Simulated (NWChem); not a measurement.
System meant: C₃H₄F₂; SMILES C(=C(\F)C)/F

Input file for NWChem:

```
start job
memory heap 200 mb stack 900 mb global 1100 mb
geometry units angstroms noautoz
  C     -1.405482     0.644398     0.000000
  C      0.058141     0.423171     0.000000
  F      0.797832     1.539170     0.000000
  C      0.698407    -0.746028     0.000000
  F      0.029378    -1.899470     0.000000
  H     -1.707754     1.221859     0.888326
  H     -1.936436    -0.315394     0.000000
  H     -1.707754     1.221859    -0.888326
  H      1.786132    -0.842591     0.000000
end
basis spherical
  * library def2-svp
end
dft
  odft
  mult 2
  xc pbe0
  iterations 150
  mulliken
end
task dft energy
```

End of the output:

```
 Summary of "ao basis" -> "" (spherical)
 ------------------------------------------------------------------------------
       Tag                 Description            Shells   Functions and Types
 ---------------- ------------------------------  ------  ---------------------
 *                          def2-svp                  on all atoms

                                 NWChem DFT Module
                                 -----------------

 Summary of "ao basis" -> "ao basis" (spherical)
 ------------------------------------------------------------------------------
       Tag                 Description            Shells   Functions and Types
 ---------------- ------------------------------  ------  ---------------------
 C                          def2-svp                 6       14   3s2p1d
 F                          def2-svp                 6       14   3s2p1d
 H                          def2-svp                 3        5   2s1p

 Summary of "ao basis" -> "ao basis" (spherical)
 ------------------------------------------------------------------------------
       Tag                 Description            Shells   Functions and Types
 ---------------- ------------------------------  ------  ---------------------
 C                          def2-svp                 6       14   3s2p1d
 F                          def2-svp                 6       14   3s2p1d
 H                          def2-svp                 3        5   2s1p

      Symmetry analysis of basis
      --------------------------

        a'         63
        a"         27

  number of electrons :                   40
  multiplicity        :                    2
 ------------------------------------------------------------------------
  no. of electrons and multiplicity not compatible                  40
 ------------------------------------------------------------------------
 ------------------------------------------------------------------------
  current input line :
    24: task dft energy
 ------------------------------------------------------------------------
 ------------------------------------------------------------------------
 There is an error in the input file
 ------------------------------------------------------------------------
 For more information see the NWChem manual at https://nwchemgit.github.io

0: no. of electrons and multiplicity not compatible:Received an Error in Communication
```

Problem. Can this run be used? If not, why, and what is the fix?

Solution. The input was rejected before any calculation. Cause: the multiplicity doesn't fit the number of electrons (an even count wants an odd multiplicity, and the reverse). This input runs:
```
start job
memory heap 200 mb stack 900 mb global 1100 mb
geometry units angstroms noautoz
  C     -1.405482     0.644398     0.000000
  C      0.058141     0.423171     0.000000
  F      0.797832     1.539170     0.000000
  C      0.698407    -0.746028     0.000000
  F      0.029378    -1.899470     0.000000
  H     -1.707754     1.221859     0.888326
  H     -1.936436    -0.315394     0.000000
  H     -1.707754     1.221859    -0.888326
  H      1.786132    -0.842591     0.000000
end
basis spherical
  * library def2-svp
end
dft
  xc pbe0
  iterations 150
  mulliken
end
task dft energy
```
It converges to -315.80578 Ha (PBE0/def2-SVP).
